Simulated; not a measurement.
Write a Python script for the program's Python interface that makes a rigid torsion scan of C3H6BF, SMILES BC1(F)CC1. Settings (for the species named): B3LYP, def2-SVP basis, multiplicity 1, D4 dispersion.

```xyz
11

B     0.0890    1.5848    0.2536
C    -0.3158    0.2346   -0.4474
F    -1.0973    0.2231   -1.6208
C    -0.4686   -0.9374    0.4705
C     0.7341   -0.8686   -0.3715
H     1.0168    2.2304   -0.0753
H    -0.6678    2.1000    1.0430
H    -1.2310   -1.6819    0.0913
H    -0.3784   -0.7513    1.6016
H     1.6410   -0.6296    0.2703
H     0.7433   -1.5612   -1.1948
```

`run_torsion.py`
```python
import warnings

import dft
from ase import Atoms


def main() -> None:
    warnings.simplefilter("ignore", dft.DeckWarning)

    atoms = Atoms(["B", "C", "F", "C", "C", "H", "H", "H", "H", "H", "H"], positions=[
        [0.089, 1.5848, 0.2536],
        [-0.3158, 0.2346, -0.4474],
        [-1.0973, 0.2231, -1.6208],
        [-0.4686, -0.9374, 0.4705],
        [0.7341, -0.8686, -0.3715],
        [1.0168, 2.2304, -0.0753],
        [-0.6678, 2.1, 1.043],
        [-1.231, -1.6819, 0.0913],
        [-0.3784, -0.7513, 1.6016],
        [1.641, -0.6296, 0.2703],
        [0.7433, -1.5612, -1.1948],
    ])

    first = (
        dft.Crystal.molecule_from_ase(atoms).calculation()
        .basis(gaussian="def2-SVP")
        .functional("B3LYP", dispersion="d4")
        .relax(force_tolerance=0.02, max_steps=80)
    )
    atoms.positions = first.run().report["positions_ang"]

    start = atoms.get_dihedral(2, 1, 0, 5)
    energies = {}
    for turn in range(0, 360, 40):
        turned = atoms.copy()
        turned.set_dihedral(2, 1, 0, 5, start + turn, indices=[0, 5, 6])
        calc = (
            dft.Crystal.molecule_from_ase(turned).calculation()
            .basis(gaussian="def2-SVP")
            .functional("B3LYP", dispersion="d4")
        )
        energies[round((start + turn) % 360)] = calc.run().report["free_energy_ev"]
    floor = min(energies.values())
    print("dihedral F2-C1-B0-H5 (deg)   E - E(min) (kcal/mol)")
    for angle, e in sorted(energies.items()):
        print(f"{angle:8d} {23.060548 * (e - floor):14.3f}  " + "#" * int(30 * (e - floor) / max(max(energies.values()) - floor, 1e-9)))


if __name__ == "__main__":
    main()
```

Running `python run_torsion.py` prints:
```text
dihedral F2-C1-B0-H5 (deg)   E - E(min) (kcal/mol)
      20          1.730  ###
      60         10.861  ######################
     100         14.654  #############################
     140          5.633  ###########
     180          0.000
     220          5.719  ###########
     260         14.693  ##############################
     300         10.768  #####################
     340          1.665  ###
```

Caveats:
- The scan is rigid and the energies are electronic, in a modest basis. With rigid groups the curve can differ much from the relaxed path, the start wasn't checked as a minimum of this torsion, and equivalent turns needn't return to the same energy.
- b3lyp holds the VWN-RPA fit, as in Gaussian; the form of ORCA and Turbomole is b3lyp5.
- It ran for 110 s on 1 thread of Arm Neoverse V2 (shared host), peak memory 0.27 GiB.
